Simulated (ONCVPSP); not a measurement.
# Copper: generating and testing an ONCV potential

Aim: build the potential from the settings below, then test how well it stands in for the atom: other configurations, scattering, ghost states and the plane-wave cutoff that it needs.

Program: ONCVPSP 4.0.1.1 (patched build). Reference atom: PBE, scalar-relativistic, spherical and spin-unpolarised. All values are calculated.

**1. Settings**

Typed settings, in words:

* element: copper (Cu, Z = 29)
* type: optimised norm-conserving Vanderbilt (ONCV)
* frozen core: [Ne]
* valence charge: 19
* reference configuration: 3s2 3p6 3d10 4s1
* partial waves: 3s+4s: rc 1.00 bohr, ncon 5, nbas 9, qcut 14.6 1/bohr, 2 projectors; 3p: rc 1.20 bohr, ncon 4, nbas 8, qcut 14.3 1/bohr, 1 projector; 3d: rc 1.50 bohr, ncon 4, nbas 9, qcut 9.3 1/bohr, 3 projectors, debl 2.5 Ha; f scattering state at 0.33 Ha: rc 1.50 bohr, ncon 4, nbas 7, qcut 7.5 1/bohr, 1 projector
* local potential: polynomial inside 0.95 bohr (lpopt 5, dvloc0 0 Ha)
* core correction: Teter function, fcfact 3, rcfact 1.55

The outer shells as boxes (Hund's rule for the drawing; the calculation is spin-unpolarised):

```
[Ne] core
3s [↑↓]
3p [↑↓][↑↓][↑↓]
3d [↑↓][↑↓][↑↓][↑↓][↑↓]
4s [↑ ]
```

**2. Generation**

File Cu.dat:

```
# ATOM AND REFERENCE CONFIGURATION
# atsym  z   nc   nv     iexc    psfile
  Cu 29.00    3    4        4      upf
#
#   n    l    f
    1    0    2.00
    2    0    2.00
    2    1    6.00
    3    0    2.00
    3    1    6.00
    3    2   10.00
    4    0    1.00
#
# PSEUDOPOTENTIAL AND OPTIMIZATION
# lmax
    3
#
#   l,   rc,      ep,       ncon, nbas, qcut
    0    1.00    0.00    5    9   14.60
    1    1.20    0.00    4    8   14.30
    2    1.50    0.00    4    9    9.30
    3    1.50    0.33    4    7    7.50
#
# LOCAL POTENTIAL
# lloc, lpopt,  rc(5),   dvloc0
    4    5    0.95    0.00
#
# VANDERBILT-KLEINMAN-BYLANDER PROJECTORs
# l, nproj, debl
    0    2    3.10
    1    1    1.10
    2    3    2.50
    3    1    2.90
#
# MODEL CORE CHARGE
# icmod, fcfact, rcfact
    3    3.00    1.55
#
# LOG DERIVATIVE ANALYSIS
# epsh1, epsh2, depsh
   -6.00    5.00    0.04
#
# OUTPUT GRID
# rlmax, drl
    6.00    0.01
#
# TEST CONFIGURATIONS
# ncnf
    4
# nvcnf
#   n    l    f
    4
    3    0    2.00
    3    1    6.00
    3    2   10.00
    4    0    0.00
#
    4
    3    0    2.00
    3    1    6.00
    3    2    9.00
    4    0    0.00
#
    4
    3    0    2.00
    3    1    6.00
    3    2    8.00
    4    0    0.00
#
    4
    3    0    2.00
    3    1    6.00
    3    2   10.00
    4    0    0.50
#
```

Command:

```console
oncvpsp.x < Cu.dat > Cu.out
```

What the program wrote to Cu.out (without the consistency checks and plot data):

```text
ONCVPSP  (Optimized Norm-Conservinng Vanderbilt PSeudopotential)
scalar-relativistic version 4.0.1.1, modified

#   n    l    f        energy (Ha)
    1    0    2.00    -3.2527452E+02
    2    0    2.00    -3.9045224E+01
    2    1    6.00    -3.3698282E+01
    3    0    2.00    -4.2152924E+00
    3    1    6.00    -2.6512387E+00
    3    2   10.00    -1.8516466E-01
    4    0    1.00    -1.6941097E-01

Reference configufation results
  iterations    31
  all-electron total energy (Ha)   -1.65484922D+03

Begin loop to  construct optimized pseudo wave functions
and semi-local pseudopoentials for all angular momenta

Calculating optimized projector #   1

 for l=   0

    Fraction of norm inside rc  0.863836
    Optimizing pswf for qcut=  14.62 a_B^-1,  ecut= 106.84 Ha
    Residual kinetic energy error=  1.22D-06 Ha

    Energy error per electron        Cutoff
         Ha          eV             Ha
         0.01000     0.27211       60.57
         0.00100     0.02721       75.82
         0.00010     0.00272       87.96
         0.00001     0.00027       97.67

Calculating optimized projector #   2

 for l=   0

    Fraction of norm inside rc  0.022430
    Optimizing pswf for qcut=  14.62 a_B^-1,  ecut= 106.84 Ha
    Residual kinetic energy error=  1.28D-07 Ha

    Energy error per electron        Cutoff
         Ha          eV             Ha
         0.01000     0.27211       38.63
         0.00100     0.02721       59.52
         0.00010     0.00272       75.73
         0.00001     0.00027       88.60

Calculating optimized projector #   1

 for l=   1

    Fraction of norm inside rc  0.914776
    Optimizing pswf for qcut=  14.31 a_B^-1,  ecut= 102.40 Ha
    Residual kinetic energy error=  7.46D-09 Ha

    Energy error per electron        Cutoff
         Ha          eV             Ha
         0.01000     0.27211       38.41
         0.00100     0.02721       50.51
         0.00010     0.00272       61.13
         0.00001     0.00027       71.17

   Wellstate for l =  2  n =  5
     eigenvalue =   2.3148
     asymptotic potential =   2.8148
     half-point radius =  3.3390

   Wellstate for l =  2  n =  6
     eigenvalue =   4.8148
     asymptotic potential =   5.3148
     half-point radius =  3.1044

Calculating optimized projector #   1

 for l=   2

    Fraction of norm inside rc  0.816690
    Optimizing pswf for qcut=   9.29 a_B^-1,  ecut=  43.13 Ha
    Residual kinetic energy error=  1.43D-04 Ha

    Energy error per electron        Cutoff
         Ha          eV             Ha
         0.01000     0.27211       33.35
         0.00100     0.02721       38.56
         0.00010     0.00272       50.38
         0.00001     0.00027      172.44

Calculating optimized projector #   2

 for l=   2

    Fraction of norm inside rc  0.111841
    Optimizing pswf for qcut=   9.29 a_B^-1,  ecut=  43.13 Ha
    Residual kinetic energy error=  4.91D-04 Ha

    Energy error per electron        Cutoff
         Ha          eV             Ha
         0.01000     0.27211       34.38
         0.00100     0.02721       41.19
         0.00010     0.00272       83.64
         0.00001     0.00027      168.17

Calculating optimized projector #   3

 for l=   2

    Fraction of norm inside rc  0.130163
    Optimizing pswf for qcut=   9.29 a_B^-1,  ecut=  43.13 Ha
    Residual kinetic energy error=  2.60D-03 Ha

    Energy error per electron        Cutoff
         Ha          eV             Ha
         0.01000     0.27211       38.90
         0.00100     0.02721       47.01
         0.00010     0.00272       89.78
         0.00001     0.00027      162.30

   Wellstate for l =  3  n =  4
     eigenvalue =   0.3300
     asymptotic potential =   0.8300
     half-point radius =  9.4749

Calculating optimized projector #   1

 for l=   3

    Fraction of norm inside rc  0.000223
    Optimizing pswf for qcut=   7.51 a_B^-1,  ecut=  28.18 Ha
    Residual kinetic energy error=  8.09D-08 Ha

    Energy error per electron        Cutoff
         Ha          eV             Ha
         0.01000     0.27211        0.76
         0.00100     0.02721        1.41
         0.00010     0.00272        4.00
         0.00001     0.00027       11.37

Construct Vanderbilt / Kleinmman-Bylander projectors

B matrix Hermiticity error, ll=   0
   1   2    4.3677E-04

  Orthonormal projector coefficients  2.4106E+01 -4.9012E-01

B matrix Hermiticity error, ll=   2
   1   2   -2.4593E-04
   1   3    3.5559E-04
   2   3    1.5235E-04

  Orthonormal projector coefficients -1.4352E+01 -6.1060E+00 -2.5383E+00

Model core correction analysis
  based on d2Exc/dn_idn_j

d2excae - all-electron derivatives

   -4.338144D-02   -4.014180D-02   -2.757816D-02   -1.541291D-03
   -4.014198D-02   -3.848482D-02   -2.725529D-02   -1.864240D-03
   -2.757852D-02   -2.725551D-02   -2.460790D-02   -7.274296D-03
   -1.541147D-03   -1.863896D-03   -7.272240D-03   -3.482237D-02

d2excps - pseudofunction derivatives with no core correction

   -4.618160D-02   -4.365959D-02   -2.706798D-02   -1.820390D-03
   -4.365964D-02   -4.221834D-02   -2.635856D-02   -2.182005D-03
   -2.706828D-02   -2.635870D-02   -2.546720D-02   -7.086189D-03
   -1.820269D-03   -2.181694D-03   -7.084130D-03   -3.479531D-02

rms 2nd derivative error    1.764679E-03

rmatch, rhocmatch    0.3715   54.4949

Teter function model core charge with specified parameters

d2excps - pseudofunction derivatives with core correction

   -4.232627D-02   -3.945024D-02   -2.621942D-02   -1.628095D-03
   -3.945044D-02   -3.735237D-02   -2.552014D-02   -1.967925D-03
   -2.621964D-02   -2.552020D-02   -2.538483D-02   -7.036743D-03
   -1.627964D-03   -1.967591D-03   -7.034684D-03   -3.478616D-02

rms 2nd derivative error    9.294318E-04

Pseudoatom total energy -188.479304

Diagnostic tests using Vanderbilt-Kleinman-Bylander pseudopotentials
  1 or more projectors used as specified by nproj input data

   l    rcore       rmatch      e in        delta e   norm test  slope test

   0   1.0029254   1.0333764  -4.2152924  -0.0000971   1.0002744   1.0002642
   0   1.0029254   1.0333764  -0.1694110   0.0000031   1.0000002   1.0000663

   1   1.2000741   1.2365110  -2.6512387  -0.0000057   0.9999939   1.0000008

   2   1.5063689   1.5521055  -0.1851647  -0.0000032   1.0001325   1.0001379
   2   1.5063689   1.5521055   2.3148353   0.0000468   1.0002216   1.0002216
   2   1.5063689   1.5521055   4.8148353   0.0000599   1.0003346   1.0003346

   3   1.5063689   1.5521055   0.3300000   0.0000270   1.0000018   1.0000018

 Testing for bound ghosts
   n   l    E NL Schr. Eq   E Basis Diag.   E Cutoff

   1   0       -4.215389       -4.215342    347.50
   2   0       -0.169408        0.271093    347.50

   2   1       -2.651244       -2.651221    155.28

   3   2       -0.185168       -0.182498    244.36

 Testing for highly-localized positive-energy ghosts
       l    <radius>/rc     E Basis Diag.   E Cutoff

Test configuration 0

   n   l     f        eae           eps        diff
   1   0  2.0000 -325.27451999
   2   0  2.0000  -39.04522397
   2   1  6.0000  -33.69828223
   3   0  2.0000   -4.21529237   -4.21538949   -9.71D-05
   3   1  6.0000   -2.65123870   -2.65124437   -5.67D-06
   3   2 10.0000   -0.18516466   -0.18516787   -3.20D-06
   4   0  1.0000   -0.16941097   -0.16940788    3.09D-06

    Total energies and differences
      AE_ref= -1.65484922D+03  AE_tst= -1.65484922D+03  dif=  0.00D+00
      PS_ref= -1.88479304D+02  PS_tst= -1.88479304D+02  dif=  2.17D-11
      PSP excitation error= -2.17D-11

Test configuration 1

   n   l     f        eae           eps        diff
   1   0  2.0000 -325.59186900
   2   0  2.0000  -39.35290449
   2   1  6.0000  -34.00678728
   3   0  2.0000   -4.53200588   -4.53158550    4.20D-04
   3   1  6.0000   -2.96913099   -2.96848502    6.46D-04
   3   2 10.0000   -0.50194273   -0.50258437   -6.42D-04

    Total energies and differences
      AE_ref= -1.65484922D+03  AE_tst= -1.65454971D+03  dif=  3.00D-01
      PS_ref= -1.88479304D+02  PS_tst= -1.88180107D+02  dif=  2.99D-01
      PSP excitation error=  3.16D-04

Test configuration 2

   n   l     f        eae           eps        diff
   1   0  2.0000 -326.21755518
   2   0  2.0000  -39.99094519
   2   1  6.0000  -34.64342349
   3   0  2.0000   -5.15541721   -5.15446197    9.55D-04
   3   1  6.0000   -3.58743895   -3.58653489    9.04D-04
   3   2  9.0000   -1.08881248   -1.08716851    1.64D-03

    Total energies and differences
      AE_ref= -1.65484922D+03  AE_tst= -1.65376575D+03  dif=  1.08D+00
      PS_ref= -1.88479304D+02  PS_tst= -1.87396072D+02  dif=  1.08D+00
      PSP excitation error=  2.37D-04

Test configuration 3

psatom: WARNING lschvkbb convergence error n,l,iter=   3   2   3
ea(ii),et,emin,emax -1.851679E-01 -2.036847E-01 -2.036847E-01 -2.036847E-01
run_config: WARNING for fully non-local PS atom, stg. 1
 WARNING no output for configuration 4

Test configuration 4

   n   l     f        eae           eps        diff
   1   0  2.0000 -325.42463590
   2   0  2.0000  -39.19106666
   2   1  6.0000  -33.84449351
   3   0  2.0000   -4.36527124   -4.36510424    1.67D-04
   3   1  6.0000   -2.80180085   -2.80148290    3.18D-04
   3   2 10.0000   -0.33555824   -0.33583052   -2.72D-04
   4   0  0.5000   -0.29759291   -0.29733428    2.59D-04

    Total energies and differences
      AE_ref= -1.65484922D+03  AE_tst= -1.65473295D+03  dif=  1.16D-01
      PS_ref= -1.88479304D+02  PS_tst= -1.88363138D+02  dif=  1.16D-01
      PSP excitation error=  1.10D-04
```

Wall time 6.6 s (1 thread of Neoverse-N1, shared host).

All-electron and pseudo partial waves u(r) = r·R(r), from the program's wave files:

```
r (bohr)    3s AE   3s PS   3d AE   3d PS
   0.075  -0.0979  0.0558  0.0539  0.0045
   0.150  -0.6953  0.1614  0.2349  0.0338
   0.225  -0.4714  0.3419  0.4595  0.1060
   0.300   0.0960  0.5859  0.6598  0.2273
   0.375   0.6440  0.8508  0.8094  0.3911
   0.450   1.0342  1.0837  0.9063  0.5795
   0.525   1.2489  1.2418  0.9568  0.7676
   0.600   1.3224  1.3084  0.9720  0.9299
   0.675   1.2969  1.2898  0.9619  1.0455
   0.750   1.2115  1.2096  0.9355  1.1040
   0.825   1.0950  1.0946  0.8991  1.1059
   0.900   0.9666  0.9664  0.8572  1.0611
   0.975   0.8387  0.8384  0.8129  0.9848
   1.050   0.7183  0.7181  0.7680  0.8937
   1.125   0.6091  0.6089  0.7240  0.8024
   1.200   0.5125  0.5123  0.6815  0.7215
   1.275   0.4285  0.4284  0.6410  0.6562
   1.350   0.3565  0.3564  0.6027  0.6062
   1.425   0.2953  0.2953  0.5666  0.5668
   1.500   0.2439  0.2438  0.5328  0.5327
   1.575   0.2008  0.2008  0.5011  0.5010
   1.650   0.1649  0.1649  0.4715  0.4715
   1.725   0.1352  0.1352  0.4439  0.4439
   1.800   0.1106  0.1106  0.4181  0.4181
   1.875   0.0904  0.0904  0.3941  0.3940
   1.950   0.0738  0.0738  0.3716  0.3715
```

Densities times 4π (e/bohr³); a dash where the program caps the true core:

```
r (bohr)  pseudo valence  true core  model core
   0.075           4.128          –       154.9
   0.225           27.05          –       100.2
   0.375           53.95       51.5       40.21
   0.525            62.4      3.511       9.001
   0.675           50.54      0.225      0.8363
   0.825            31.6    0.01433    0.006276
   0.975           16.47    0.00092    0.003316
   1.125           7.865  6.046e-05   5.747e-05
   1.275           3.899  4.083e-06   0.0001512
   1.425           2.179  3.142e-07   1.425e-06
   1.575           1.331          0   1.552e-05
   1.725          0.8588          0   3.455e-08
   1.875          0.5808          0           0
```

**3. Transferability, from the output's test configurations**

1 test gave no usable energy difference (3s2 3p6 3d8 4s0).

The tests as a table, with energies relative to 3s2 3p6 3d10 4s1.

```tsv
valence configuration	charge	ΔE all-electron (eV)	error AE − PS (meV)
3s2 3p6 3d10 4s0	+1	8.150	+8.6
3s2 3p6 3d9 4s0	+2	29.483	+6.4
3s2 3p6 3d10 4s0.5	+0.5	3.164	+3.0
```

**4. Logarithmic derivatives**

Taken from the files of the generation run. The phase is arctan(r·R′/R) of the radial function R, unwrapped, with energies in Ha. A pole is an energy at which the radial function vanishes at the test radius. The pseudo phase is shifted by a multiple of π to meet the all-electron one at the reference energy. Levels narrower than the energy grid can be missing from the poles. The last column is the largest difference on the grid between −0.5 and +0.5 Ha.

| channel | radius (bohr) | reference (Ha) | poles AE | poles PS | window around the reference with phases within 0.05 rad (Ha) | largest difference near zero (rad) |
| --- | --- | --- | --- | --- | --- | --- |
| s | 1.01 | -0.17 | -2.20 | -2.20 | the whole range | 0.000 |
| p | 1.21 | -2.65 | -1.80 | -1.80 | below 2.2 | 0.009 |
| d | 1.52 | -0.19 | 0.28 | 0.28 | the whole range | 0.000 |
| f | 1.52 | 0.33 | none | none | the whole range | 0.000 |

Phases (rad) along the scan:

```
E (Ha)    p AE    p PS    s AE    s PS
 -5.96   1.144   1.143  -0.154  -0.154
 -5.40   1.076   1.074  -0.673  -0.673
 -4.84   0.961   0.959  -1.028  -1.028
 -4.28   0.732   0.728  -1.241  -1.241
 -3.72   0.153   0.147  -1.374  -1.374
 -3.16  -0.811  -0.813  -1.465  -1.465
 -2.60  -1.306  -1.306  -1.532  -1.532
 -2.04  -1.514  -1.515  -1.585  -1.585
 -1.48  -1.632  -1.633  -1.630  -1.630
 -0.92  -1.715  -1.718  -1.669  -1.669
 -0.36  -1.787  -1.791  -1.706  -1.706
  0.20  -1.859  -1.866  -1.743  -1.743
  0.76  -1.939  -1.951  -1.779  -1.779
  1.32  -2.041  -2.060  -1.818  -1.818
  1.88  -2.180  -2.216  -1.861  -1.861
  2.44  -2.391  -2.457  -1.911  -1.911
  3.00  -2.720  -2.838  -1.970  -1.970
  3.56  -3.181  -3.338  -2.042  -2.042
  4.12  -3.640  -3.775  -2.136  -2.136
  4.68  -3.964  -4.060  -2.261  -2.262
```

**5. Plane-wave cutoff and ghosts**

From the same output: the cutoffs (Ha) at which the residual kinetic energy of the hardest occupied pseudo-wave falls to 1 and 0.1 mHa per electron are 76 Ha and 88 Ha.

The program's own ghost test: no bound ghost flagged; no localised positive-energy state flagged.

Cutoff (Ha) at which the first wave of each channel reaches a given error (Ha per electron):

```
  error     s     p      d     f
1.0e-02  60.6  38.4   33.4   0.8
3.2e-03  68.6  44.5   36.2   1.0
1.0e-03  75.8  50.5   38.6   1.4
3.2e-04  82.3  55.8   41.2   2.3
1.0e-04  88.0  61.1   50.4   4.0
3.2e-05  93.0  66.6  122.2   7.1
1.0e-05  97.7  71.2  172.4  11.4
```

**6. Outcome**

```
                                                quantity                                             value
  cutoffs for 1 and 0.1 mHa per electron, occupied waves                                   76 Ha and 88 Ha
                                            bound ghosts                                        none found
                                          GHOST(+) flags                                none at low energy
                            largest test error (AE − PS)  +8.6 meV, for 3s2 3p6 3d10 4s0 (1 test unsolved)
largest phase difference near zero energy, channels read                                         0.009 rad
 rms error of d²Exc/dn², without and with the model core                                 1.76 and 0.93 mHa
```

In words: By total energies transferability is good where solved: the largest error is 8.6 meV on 8.2 eV, for 3s2 3p6 3d10 4s0. Of the tests 1 gave no usable energy difference, which is a warning in itself. It counts as very hard, with 76 Ha needed at the looser tolerance. At the looser tolerance the 3s wave is the slowest; 4s needs 60 Ha. It is free of bound ghosts as far as tested. Near zero energy the phases of the channels with partial waves agree within 0.009 rad. These are tests on the free atom; a crystal test is still owed.
